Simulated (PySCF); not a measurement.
# C6H15N: runs on many settings

Which settings matter for C6H15N (`CC[C@@H](C)[C@H](C)N`), and how do bad ones show?

Programs: PySCF 2.14.0, with density-fitted response routines of our own. Each step states its level of theory. These are calculated values for one molecule in the gas phase, unless marked as measured. Atoms are numbered from 0 throughout.

## 1. The molecule as given

22 atoms, charge 0, multiplicity 1; geometry from: GFN2-xTB.

Bonds of the start (Å): C0–C1 1.53, C1–C2 1.53, C2–C3 1.53, C2–C4 1.55, C4–C5 1.53, C4–N6 1.45, C0–H7 1.09, C0–H8 1.09, C0–H9 1.09, C1–H10 1.09, C1–H11 1.09, C2–H12 1.10, C3–H13 1.09, C3–H14 1.09, C3–H15 1.09, C4–H16 1.10, C5–H17 1.09, C5–H18 1.09, C5–H19 1.09, N6–H20 1.01, N6–H21 1.01.

## 2. Shielding tensors: PBE0/pcSseg-1

What the job is given:

```
{"job": {"kind": "nmr", "xc": "PBE0", "basis": "pcSseg-1"}, "charge": 0, "multiplicity": 1}
C      2.517308    -0.177823     0.001533
C      1.059503    -0.599628    -0.149301
C      0.068891     0.502730     0.243150
C      0.214531     1.727462    -0.662378
C     -1.404280     0.007393     0.232148
C     -1.670095    -1.054918     1.297890
N     -1.879977    -0.497546    -1.044723
H      3.172063    -1.029949    -0.168813
H      2.780686     0.596851    -0.713797
H      2.702330     0.200364     1.004781
H      0.884479    -0.898626    -1.186424
H      0.888265    -1.471935     0.484492
H      0.290147     0.811901     1.271143
H     -0.572941     2.449507    -0.453370
H      0.152563     1.444236    -1.712055
H      1.170637     2.217616    -0.501350
H     -2.031405     0.878085     0.467238
H     -2.737128    -1.253446     1.344503
H     -1.330212    -0.715288     2.272806
H     -1.166533    -1.986916     1.053953
H     -1.756707     0.197646    -1.771818
H     -1.362536    -1.328330    -1.310457
```

Method: GIAO PBE0/pcSseg-1 NMR shielding, non-relativistic, gas phase.

Run with:

```sh
OMP_NUM_THREADS=1 python probes_run.py task.json out
```

One launch serves the whole session: the jobs run in the order shown.

Standard output:

```text
coarse grid: 16880 points
cycle   1  E = -291.9146997416  dE =  4.919e-01  |g| = 5.214e-01  |ddm| = 3.859e+00
cycle   2  E = -291.8998900905  dE =  1.481e-02  |g| = 5.933e-01  |ddm| = 1.013e+00
cycle   3  E = -291.9856278094  dE = -8.574e-02  |g| = 4.271e-02  |ddm| = 5.421e-01
cycle   4  E = -291.9859067293  dE = -2.789e-04  |g| = 2.113e-02  |ddm| = 5.371e-02
cycle   5  E = -291.9860004891  dE = -9.376e-05  |g| = 4.865e-03  |ddm| = 2.163e-02
cycle   6  E = -291.9860054111  dE = -4.922e-06  |g| = 9.935e-04  |ddm| = 5.229e-03
final grid: 158824 points
cycle   7  E = -292.0282987875  dE = -8.771e-05  |g| = 1.132e-02  |ddm| = 4.805e-02
cycle   8  E = -292.0282883343  dE =  1.045e-05  |g| = 1.308e-02  |ddm| = 2.182e-02
cycle   9  E = -292.0283315146  dE = -4.318e-05  |g| = 6.389e-04  |ddm| = 1.201e-02
cycle  10  E = -292.0283315903  dE = -7.573e-08  |g| = 2.865e-04  |ddm| = 9.545e-04
cycle  11  E = -292.0283316091  dE = -1.878e-08  |g| = 4.715e-05  |ddm| = 2.537e-04
cycle  12  E = -292.0283316096  dE = -4.857e-10  |g| = 8.909e-06  |ddm| = 5.090e-05
converged SCF energy = -292.0283316096

GIAO shielding tensors (ppm)
atom      isotropic    diamagn.    paramagn.     s11        s22        s33       span
  0 C      172.468     246.209     -73.741    160.105    170.232    187.067     26.962
  1 C      164.146     249.587     -85.441    155.988    162.604    173.846     17.858
  2 C      141.647     249.790    -108.143    126.420    140.535    157.986     31.565
  3 C      167.417     249.261     -81.845    149.751    165.440    187.059     37.308
  4 C      129.350     245.180    -115.830    115.876    130.573    141.602     25.726
  5 C      163.691     246.929     -83.237    140.933    161.896    188.245     47.312
  6 N      233.660     319.492     -85.831    188.867    251.758    260.356     71.489
  7 H       30.476      28.562       1.914     25.492     27.727     38.210     12.718
  8 H       30.615      30.418       0.197     25.440     30.110     36.296     10.856
  9 H       31.049      30.336       0.712     26.576     28.966     37.605     11.029
 10 H       30.899      34.032      -3.133     25.811     31.888     34.997      9.186
 11 H       30.335      33.919      -3.584     23.641     31.928     35.435     11.794
 12 H       30.732      35.734      -5.002     27.299     30.008     34.888      7.589
 13 H       30.988      31.829      -0.841     26.580     28.371     38.013     11.432
 14 H       31.043      32.793      -1.751     27.710     29.376     36.042      8.331
 15 H       30.259      31.749      -1.490     24.824     29.606     36.347     11.523
 16 H       29.021      32.981      -3.959     25.889     27.250     33.925      8.035
 17 H       30.161      28.792       1.369     25.853     27.376     37.255     11.402
 18 H       30.905      30.810       0.096     26.331     28.808     37.577     11.245
 19 H       30.712      31.396      -0.685     26.658     30.516     34.961      8.303
 20 H       30.868      33.859      -2.991     23.129     28.902     40.573     17.444
 21 H       31.811      34.211      -2.400     25.782     29.696     39.956     14.174
```

Hardware: 1 thread of Arm Neoverse V2, shared host; peak memory 0.87 GiB.

The references, computed at this level on geometries of the same kind, shield at (ppm): 1H TMS 31.72, 13C TMS 186.9, 15N NH3 267.7. Their shielding less the atom's gives the shift. The references are single molecules in the gas phase, so shifts against H2O, NH3, PH3, H3PO4 or CFCl3 are not on the usual liquid scales and can be off by tens of ppm. Atoms listed in one row are averaged.

```csv
atoms,environment,σ (ppm),δ (ppm),δ scaled to CDCl3
C4,sp3 CH bonded to N,129.3,57.6,54.3
C2,sp3 CH,141.6,45.3,42.3
C5,methyl carbon,163.7,23.2,20.8
C1,sp3 CH2,164.1,22.8,20.3
C3,methyl carbon,167.4,19.5,17.1
C0,methyl carbon,172.5,14.5,12.2
H16,hydrogen on an sp3 CH bonded to N,29.02,2.70,2.65
H11,hydrogen on an sp3 CH2,30.33,1.38,1.41
"H17, H18, H19",hydrogen on a methyl carbon,30.59,1.12,1.17
"H7, H8, H9",hydrogen on a methyl carbon,30.71,1.00,1.05
H12,hydrogen on an sp3 CH,30.73,0.99,1.03
"H13, H14, H15",hydrogen on a methyl carbon,30.76,0.95,1.00
H10,hydrogen on an sp3 CH2,30.90,0.82,0.88
"H20, H21",hydrogen on an amine nitrogen,31.34,0.38,–
N6,amine nitrogen,233.7,34.1,–
```

The scaled column applies a straight-line fit of computed shieldings to shifts measured in CDCl3 (root-mean-square error 0.16 ppm for H, 1.9 ppm for C).

The run also stored atomic charges by several schemes (e):

```csv
atoms,Mulliken,IAO,Hirshfeld,ESP fit
C0,-0.25,-0.41,-0.12,-0.37
C1,-0.24,-0.25,-0.07,0.27
C2,-0.33,-0.12,-0.03,0.06
C3,-0.21,-0.42,-0.12,-0.47
C4,-0.13,0.01,0.02,0.39
C5,-0.19,-0.42,-0.12,-0.64
N6,-0.41,-0.57,-0.24,-0.96
```

Mayer bond orders: C0–C1 1.07, C1–C2 0.98, C2–C3 1.03, C2–C4 0.98, C4–C5 1.04, C4–N6 1.01.

## 3. Ultraviolet spectrum: PBE0/def2-SVPD

Same as in step 2 but for these lines:

```diff
@@ -1,2 +1,2 @@
-{"job": {"kind": "nmr", "xc": "PBE0", "basis": "pcSseg-1"}, "charge": 0, "multiplicity": 1}
+{"job": {"kind": "uv", "xc": "PBE0", "basis": "def2-SVPD", "nstates": 6, "ntriplets": 2}, "charge": 0, "multiplicity": 1}
 C      2.517308    -0.177823     0.001533
```

Method: TDDFT PBE0/def2-SVPD, vertical, gas phase, core orbitals frozen in the response.

Standard output:

```text
coarse grid: 16880 points
cycle   1  E = -291.7689208752  dE =  4.205e-01  |g| = 4.990e-01  |ddm| = 7.451e+00
cycle   2  E = -291.7512194674  dE =  1.770e-02  |g| = 5.824e-01  |ddm| = 4.300e+00
cycle   3  E = -291.8361702994  dE = -8.495e-02  |g| = 4.788e-02  |ddm| = 2.604e+00
cycle   4  E = -291.8365493521  dE = -3.791e-04  |g| = 2.446e-02  |ddm| = 2.249e-01
cycle   5  E = -291.8366821909  dE = -1.328e-04  |g| = 4.754e-03  |ddm| = 9.207e-02
cycle   6  E = -291.8366871657  dE = -4.975e-06  |g| = 1.225e-03  |ddm| = 2.839e-02
final grid: 158824 points
cycle   7  E = -291.8780426386  dE = -1.139e-04  |g| = 1.085e-02  |ddm| = 2.822e-01
cycle   8  E = -291.8780325513  dE =  1.009e-05  |g| = 1.255e-02  |ddm| = 7.606e-02
cycle   9  E = -291.8780734027  dE = -4.085e-05  |g| = 7.644e-04  |ddm| = 3.485e-02
cycle  10  E = -291.8780735209  dE = -1.182e-07  |g| = 3.378e-04  |ddm| = 3.367e-03
cycle  11  E = -291.8780735474  dE = -2.656e-08  |g| = 6.396e-05  |ddm| = 9.297e-04
cycle  12  E = -291.8780735483  dE = -8.927e-10  |g| = 1.883e-05  |ddm| = 4.288e-04
converged SCF energy = -291.8780735483

Static polarisability (au): isotropic 82.791, principal 75.786 81.789 90.798

Singlet excitations
state   eV       nm        f      main configurations
  1   6.2422    198.6   0.02612   H->L 0.84
  2   6.8570    180.8   0.01736   H->L+1 0.74, H->L+2 0.11
  3   6.9635    178.0   0.00292   H->L+2 0.82, H->L+1 0.13
  4   7.0889    174.9   0.00285   H->L+3 0.82, H->L 0.09
  5   7.8443    158.1   0.00225   H->L+4 0.94
  6   8.0066    154.9   0.01214   H->L+5 0.86

Triplet excitations (Tamm-Dancoff, eV): 6.0082 6.7266
```


The orbitals next to the gap, with their largest atomic shares:

```csv
orbital,eV,atoms
HOMO−3,-9.30,"C1 14 %, C2 13 %, C0 10 %"
HOMO−2,-9.06,"C2 20 %, C1 13 %, C3 12 %"
HOMO−1,-8.77,"C1 18 %, C2 16 %, C4 10 %"
HOMO,-6.73,"N6 58 %, C4 11 %, C2 10 %"
LUMO,0.68,"C3 12 %, C0 10 %, C1 7 %"
LUMO+1,1.26,"H21 13 %, H10 11 %, H12 8 %"
LUMO+2,1.26,"C5 10 %, H14 10 %, H20 8 %"
```

With each of the 6 states as a Gaussian band of 0.4 eV half-width at 1/e, the curve within the window shown has maxima at 196 nm (ε 1,100), 183 nm (ε 1,000), 155 nm (ε 570) L/(mol cm). Beyond the last state computed it falls off for lack of states. The curve at chosen wavelengths:

nm, ε (L/mol/cm) and a bar:
```
      149        304 #####
      152        490 ###########
      155        572 #############
      157        541 ############
      160        413 #########
      163        288 #####
      166        259 ####
      169        357 #######
      171        479 ##########
      174        697 #################
      177        884 ######################
      180        986 #########################
      183       1011 ##########################
      185       1009 ##########################
      188       1022 ##########################
      191       1069 ############################
      194       1127 #############################
      197       1145 ##############################
      199       1116 #############################
      202       1005 ##########################
      205        831 #####################
      208        632 ###############
      211        444 #########
      213        337 ######
      216        210 ###
      219        122
```

Further results of this job:

```csv
property,computed
dipole moment (D),1.27
polarisability (Å³),12.27
HOMO–LUMO gap (eV),7.40
−ε(HOMO) (eV),6.73
```

(Part 1 of 3 ends here.)
